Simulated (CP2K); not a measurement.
# C2H2F2Si (SMILES F[Si]1(F)C=C1) at MNDO

What is the energy difference between two shapes of C2H2F2Si at MNDO? 

The results are computed with CP2K 2026.2.

1 further run of the same task is left out (set aside as unsound or not needed).

### Step 1. The structure to begin with

C2H2F2Si has 7 atoms, charge 0, and is taken as a singlet. As SMILES, `F[Si]1(F)C=C1`. The coordinates come from a GFN2-xTB relaxation.

Bond lengths: F1–Si2 1.593 Å, Si2–F3 1.594 Å, Si2–C4 1.839 Å, Si2–C5 1.839 Å, C4–C5 1.355 Å, C4–H6 1.076 Å, C5–H7 1.076 Å. Some angles: F1–Si2–F3 100.3°, F1–Si2–C4 126.6°, F1–Si2–C5 126.9°, F3–Si2–C4 126.5°, F3–Si2–C5 126.3°, C4–Si2–C5 43.2°, Si2–C4–C5 68.3°, Si2–C5–C4 68.4°, Si2–C4–H6 156.5°, C5–C4–H6 135.1°.

### Step 2. Energy and gradient at MNDO

Input file gas.inp:

```
&GLOBAL
   PROJECT gas
   RUN_TYPE ENERGY_FORCE
   PRINT_LEVEL MEDIUM
&END

&FORCE_EVAL
   METHOD QS
   &DFT
      CHARGE 0
      MULTIPLICITY 1
      # Quickstep
      &QS
         METHOD MNDO
         EPS_DEFAULT 1.0E-10
         &SE
            &COULOMB
               CUTOFF [angstrom] 50
               RC_RANGE [angstrom] 0
            &END
            &EXCHANGE
               CUTOFF [angstrom] 50
               RC_RANGE [angstrom] 0
            &END
         &END
      &END
      &POISSON
         PERIODIC NONE
         POISSON_SOLVER ANALYTIC
      &END
      # SCF settings
      &SCF
         SCF_GUESS ATOMIC
         EPS_SCF 1.0E-07
         MAX_SCF 80
         ADDED_MOS 2
         &DIAGONALIZATION
            ALGORITHM STANDARD
         &END
         &MIXING
            METHOD DIRECT_P_MIXING
            ALPHA 0.4
         &END
      &END
      &PRINT
         &MOMENTS
            PERIODIC F
            REFERENCE COM
            MAX_MOMENT 1
         &END
         &MO ON
            ENERGIES T
            OCCUPATION_NUMBERS T
            NDIGITS 6
            &EACH
               QS_SCF 0
            &END
            ADD_LAST NUMERIC
         &END
         &HIRSHFELD OFF
         &END
      &END
   &END
   &SUBSYS
      &CELL
         ABC [angstrom] 10.6 11.8 10.8
         PERIODIC NONE
      &END
      &COORD
         F      6.137235     4.885165     6.808080
         Si     5.559815     5.408415     5.419110
         F      5.192405     4.022425     4.723800
         C      4.759735     7.034755     5.105470
         C      5.999045     6.973665     4.560380
         H      3.982845     7.777575     5.151440
         H      6.617155     7.646205     3.991920
      &END
   &END
   &PRINT
      &FORCES ON
      &END
   &END
&END
```

On the command line:

```
$ OMP_NUM_THREADS=1 cp2k.psmp -i gas.inp > gas.out 2>&1
```

The log of the run, cut to the lines that bear on the results:

```text
CP2K| version string:                                       CP2K version 2026.2
[...]
 GLOBAL| Method name                                                        CP2K
[...]
 GLOBAL| Run type                                                   ENERGY_FORCE
[...]
                             - Atoms:                                          7
[...]
                             - Spherical basis functions:                     22
[...]
 Number of electrons:                                                         28
[...]
     1 P_Mix/Diag. 0.40E+00    0.0     0.63266405       -43.3294269046 -4.33E+01
[...]
    17 DIIS/Diag.  0.42E-07    0.0     0.00000008       -48.9446741696 -3.62E-13
  *** SCF run converged in    17 steps ***
  Core-core repulsion energy [eV]:                           1809.25190404301952
  Core Hamiltonian energy [eV]:                             -2248.13722849796022
  Two-electron integral energy [eV]:                        -1785.93398421822940
  Electronic energy [eV]:                                   -3141.10422060707469
  Total energy [eV]:                                        -1331.85231656405517
  Atomic reference energy [eV]:                              1326.69897374729317
  Heat of formation [kcal/mol]:                              -118.83891793569752
[...]
 SE_DIPOLE| Moment [Debye]          0.10822012      -1.08635633       0.37885808
 SE_DIPOLE| Derivative [a.u.]       0.00000000       0.00000000       0.00000000
 ENERGY| Total FORCE_EVAL ( QS ) energy [hartree]            -48.944674169636571
 FORCES| Atomic forces [hartree/bohr]
 FORCES|   Atom     x               y               z               |f|
 FORCES|      1 -1.01068215E-03  7.94997571E-03 -3.50751621E-03   8.74792902E-03
 FORCES|      2 -5.63979384E-03  4.49647315E-02 -1.73162519E-02   4.85127502E-02
 FORCES|      3 -5.32498537E-04  8.77298441E-03 -1.98141383E-03   9.00970648E-03
 FORCES|      4  1.95895983E-02 -2.76907849E-02  2.58616655E-03   3.40179392E-02
 FORCES|      5 -1.32177509E-02 -2.60206053E-02  1.71863212E-02   3.38696099E-02
 FORCES|      6  3.04061585E-03 -4.17277258E-03  3.21910953E-04   5.17310375E-03
 FORCES|      7 -2.22948877E-03 -3.80352884E-03  2.71078323E-03   5.17549973E-03
 FORCES| Sum     6.52256027E-16 -5.82867088E-16 -1.22818422E-15
 FORCES| Total atomic force                                       1.50784895E-15
[...]
```

It took 0.2 s on 1 thread of Arm Neoverse V2, shared host.

### Step 3. The distorted shape

Input file qs.inp:

```
&FORCE_EVAL
  METHOD QUICKSTEP
  &DFT
    ! Quickstep
    &QS
      METHOD MNDO
      EPS_DEFAULT 1.0E-10
      &SE
        &COULOMB
          CUTOFF [angstrom] 50
          RC_RANGE [angstrom] 0
        &END COULOMB
        &EXCHANGE
          CUTOFF [angstrom] 50
          RC_RANGE [angstrom] 0
        &END EXCHANGE
      &END SE
    &END QS
    ! isolated system
    &POISSON
      PERIODIC NONE
      POISSON_SOLVER ANALYTIC
    &END POISSON
    ! self-consistent field
    &SCF
      SCF_GUESS ATOMIC
      EPS_SCF 1.0E-07
      MAX_SCF 80
      ADDED_MOS 2
      &DIAGONALIZATION
        ALGORITHM STANDARD
      &END DIAGONALIZATION
      &MIXING
        METHOD DIRECT_P_MIXING
        ALPHA 0.4
      &END MIXING
    &END SCF
    ! extra output
    &PRINT
      &MOMENTS
        PERIODIC F
        REFERENCE COM
        MAX_MOMENT 1
      &END MOMENTS
      &MO ON
        ENERGIES T
        OCCUPATION_NUMBERS T
        NDIGITS 6
        &EACH
          QS_SCF 0
        &END EACH
        ADD_LAST NUMERIC
      &END MO
      &HIRSHFELD OFF
      &END HIRSHFELD
    &END PRINT
  &END DFT
  ! structure
  &SUBSYS
    &CELL
      ABC 10.6 11.8 10.8
      PERIODIC NONE
    &END CELL
    &COORD
      F      6.137235     4.885165     6.808080
      Si     5.559815     5.408415     5.419110
      F      5.192405     4.022425     4.723800
      C      4.325984     7.056136     5.296248
      C      5.999045     6.973665     4.560380
      H      3.982845     7.777575     5.151440
      H      6.617155     7.646205     3.991920
    &END COORD
  &END SUBSYS
  &PRINT
    &FORCES ON
    &END FORCES
  &END PRINT
&END FORCE_EVAL

&GLOBAL
  PROJECT qs
  RUN_TYPE ENERGY_FORCE
  PRINT_LEVEL MEDIUM
&END GLOBAL
```

On the command line:

```
$ OMP_NUM_THREADS=1 cp2k.psmp qs.inp > qs.out
```

The log of the run, cut to the lines that bear on the results:

```text
CP2K| version string:                                       CP2K version 2026.2
[...]
 GLOBAL| Method name                                                        CP2K
[...]
 GLOBAL| Run type                                                   ENERGY_FORCE
[...]
                             - Atoms:                                          7
[...]
                             - Spherical basis functions:                     22
[...]
 Number of electrons:                                                         28
[...]
     1 P_Mix/Diag. 0.40E+00    0.0     0.66739633       -43.3759934853 -4.34E+01
[...]
    25 DIIS/Diag.  0.13E-06    0.0     0.00000004       -48.7111629990 -2.27E-13
  *** SCF run converged in    25 steps ***
  Core-core repulsion energy [eV]:                           1768.70147507587876
  Core Hamiltonian energy [eV]:                             -2244.99414720004052
  Two-electron integral energy [eV]:                        -1698.41096468178603
  Electronic energy [eV]:                                   -3094.19962954093353
  Total energy [eV]:                                        -1325.49815446505454
  Atomic reference energy [eV]:                              1326.69897374729317
  Heat of formation [kcal/mol]:                                27.69155268952630
[...]
 SE_DIPOLE| Moment [Debye]         -0.06334286      -0.53888285       0.23048757
 SE_DIPOLE| Derivative [a.u.]       0.00000000       0.00000000       0.00000000
 ENERGY| Total FORCE_EVAL ( QS ) energy [hartree]            -48.711162998999399
 FORCES| Atomic forces [hartree/bohr]
 FORCES|   Atom     x               y               z               |f|
 FORCES|      1 -3.30108901E-03  8.13198692E-03 -6.42150134E-03   1.08748370E-02
 FORCES|      2 -3.10852938E-02  9.62328380E-02 -2.71054772E-02   1.04698431E-01
 FORCES|      3 -2.45846144E-04  1.12914699E-02  7.25989366E-04   1.13174552E-02
 FORCES|      4  3.69709828E-01 -3.53900425E-01 -2.17213484E-02   5.12252559E-01
 FORCES|      5 -1.56219347E-01 -5.03833913E-02  9.32757445E-02   1.88794425E-01
 FORCES|      6 -1.64038856E-01  2.94316329E-01 -4.80396517E-02   3.40350784E-01
 FORCES|      7 -1.48193957E-02 -5.68880759E-03  9.28624481E-03   1.83905237E-02
 FORCES| Sum    -5.27355937E-16  4.99600361E-16  9.71445147E-16
 FORCES| Total atomic force                                       1.21301710E-15
[...]
```

Wall time 0.2 s (1 thread of Arm Neoverse V2, shared host).

### Step 4. Outcome

Level: MNDO.

| quantity | value |
| --- | --- |
| first shape: total energy | -48.94467 Eh |
| first shape: dipole moment | 1.16 D |
| first shape: HOMO energy | -9.82 eV |
| first shape: LUMO energy | 0.79 eV |
| first shape: HOMO–LUMO gap | 10.61 eV |
| first shape: heat of formation at this unrelaxed shape | -118.8 kcal/mol |
| first shape: largest force on an atom | 2.495 eV/Å |
| distorted shape: total energy | -48.71116 Eh |
| distorted shape: dipole moment | 0.59 D |
| distorted shape: HOMO energy | -8.21 eV |
| distorted shape: LUMO energy | -0.46 eV |
| distorted shape: HOMO–LUMO gap | 7.75 eV |
| distorted shape: heat of formation at this unrelaxed shape | 27.7 kcal/mol |
| distorted shape: largest force on an atom | 26.341 eV/Å |
| energy change with the atoms displaced | 6.354 eV |

What this shows: With the atoms displaced the energy rises by 6.35 eV (147 kcal/mol). The first shape isn't relaxed at this level, so the change isn't measured from a minimum. The largest force (first shape) is 2.49 eV/Å: the shape isn't a stationary point for this species at this level.
